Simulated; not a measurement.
Task: energies of removing a hydrogen of C2H3FSe, SMILES FCC=[Se], with the DFT code, driven from Python. Give the script and its output. Level of theory (for the species named): r2SCAN, def2-SVP basis, multiplicity 1.

```xyz
7

F    -1.0000   -0.8162    1.0441
C    -0.6607   -0.0373   -0.0453
C     0.7991    0.2609   -0.0060
Se    1.8490   -1.0151   -0.0402
H    -0.8993   -0.5864   -0.9792
H    -1.2411    0.9086   -0.0168
H     1.1529    1.2855    0.0434
```

`run_bde.py`
```python
import dft as az

BASIS_SET = "def2-SVP"
XC = "r2scan"


def energy_of(molecule, charge=0, unpaired=0):
    calc = molecule.calculation().basis(gaussian=BASIS_SET).functional(XC)
    if charge:
        calc = calc.charge(charge)
    if unpaired:
        calc = calc.spin("collinear", total=unpaired)
    report = calc.run().report
    if report["published_state_doubts"]:
        print("  doubts:", report["published_state_doubts"])
    return report["free_energy_ev"]

def without(molecule, index):
    rest = az.Crystal.molecule()
    for i, site in enumerate(molecule.cartesian_sites):
        if i != index:
            rest = rest.atom(site.symbol, site.position_ang)
    return rest

geometry_ang = [
    ("F", (-1.0, -0.8162, 1.0441)),
    ("C", (-0.6607, -0.0373, -0.0453)),
    ("C", (0.7991, 0.2609, -0.006)),
    ("Se", (1.849, -1.0151, -0.0402)),
    ("H", (-0.8993, -0.5864, -0.9792)),
    ("H", (-1.2411, 0.9086, -0.0168)),
    ("H", (1.1529, 1.2855, 0.0434)),
]
system = az.Crystal.molecule()
for symbol, xyz in geometry_ang:
    system = system.atom(symbol, xyz)

whole = energy_of(system, 0)
hydrogen = energy_of(az.Crystal.molecule().atom("H", (0, 0, 0)), 0, 1)
print(f"E(molecule) = {whole:.5f} eV, E(H) = {hydrogen:.5f} eV")
for index in [5, 6]:
    radical = energy_of(without(system, index), 0, 1)
    print(f"H{index}: homolysis {96.485332 * (radical + hydrogen - whole):.1f} kJ/mol")
    anion = energy_of(without(system, index), -1)
    print(f"H{index}: loss of a proton {96.485332 * (anion - whole):.1f} kJ/mol")
```

```console
$ python run_bde.py
E(molecule) = -70173.38401 eV, E(H) = -13.58417 eV
H5: homolysis 432.9 kJ/mol
H5: loss of a proton 1715.6 kJ/mol
H6: homolysis 400.4 kJ/mol
H6: loss of a proton 1669.8 kJ/mol
```

Notes:
- Total energies depend on the basis set; only differences at equal settings carry meaning.
- The geometry is a force-field or estimated start, not a minimum of this method, and the basis set is short of its limit. All parts are taken at fixed geometry, without zero-point energy.
- The spin-orbit lowering of heavy atoms is left out.
- Anions want diffuse functions, which this basis lacks.
- Finished in 45 s on 1 thread of Arm Neoverse V1, with other jobs on the host, peak memory 0.23 GiB.
